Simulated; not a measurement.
# Be3Al: the cost of one run

Computed with an electronic-structure code (DFT PBE, scalar-relativistic, plane waves, PAW, unless a step's input says otherwise).

### 1 The starting structure

It takes space group Pm-3m (No. 221, cubic). The conventional cell has a = 3.330 Å, b = 3.330 Å, c = 3.330 Å, α = 90.00°, β = 90.00°, γ = 90.00°. Be (site symmetry 4/mmm) has 8 Be at 2.35 Å and 4 Al at 2.35 Å as nearest neighbours. Al (site symmetry m-3m) is surrounded by 12 Be at 2.35 Å.

Structure file:

```
Be Al
1.0
     3.33004    0.00000    0.00000
     0.00000    3.33004    0.00000
     0.00000    0.00000    3.33004
Be Al
3 1
Direct
  0.00000 0.50000 0.50000
  0.50000 0.00000 0.50000
  0.50000 0.50000 0.00000
  0.00000 0.00000 0.00000
```

(A quick probe on a coarse mesh, which set the mesh and smearing, is not shown.)

### 3 A loose first relaxation

Contents of input.yaml:

```yaml
crystal:
  lattice:
    - [3.3300384056, 0.0, 0.0]
    - [0.0, 3.3300384056, 0.0]
    - [0.0, 0.0, 3.3300384056]
  atoms:
    - { symbol: Be, position: [0.0, 0.5, 0.5] }
    - { symbol: Be, position: [0.5, 0.0, 0.5] }
    - { symbol: Be, position: [0.5, 0.5, 0.0] }
    - { symbol: Al, position: [0.0, 0.0, 0.0] }
basis:
  ecutwfc: 420
kpoints:
  mp_grid: { grid: [6, 6, 6] }
hamiltonian:
  xc: pbe
scf:
  occupations: { method: gaussian, width: 0.1 }
  lower_state_search: "off"
output:
  forces: true
  stress: true
  eigenvalues: true
relax:
  adjacent_minimum: "off"
  f_tol: 0.04
  max_steps: 70
  cell: { stress_tol: 0.4 }
```

The run is started by

```bash
$ dft run input.yaml --threads 1 --pin off --max-ram 2560MiB --backend cpu --events-out ev --progress --plain --runs-dir out
```

**Question.** How long does this run take on 1 thread of Arm Neoverse V2, shared host, and how much memory does it need?

About 3.2 s, with a peak of 0.27 GiB.
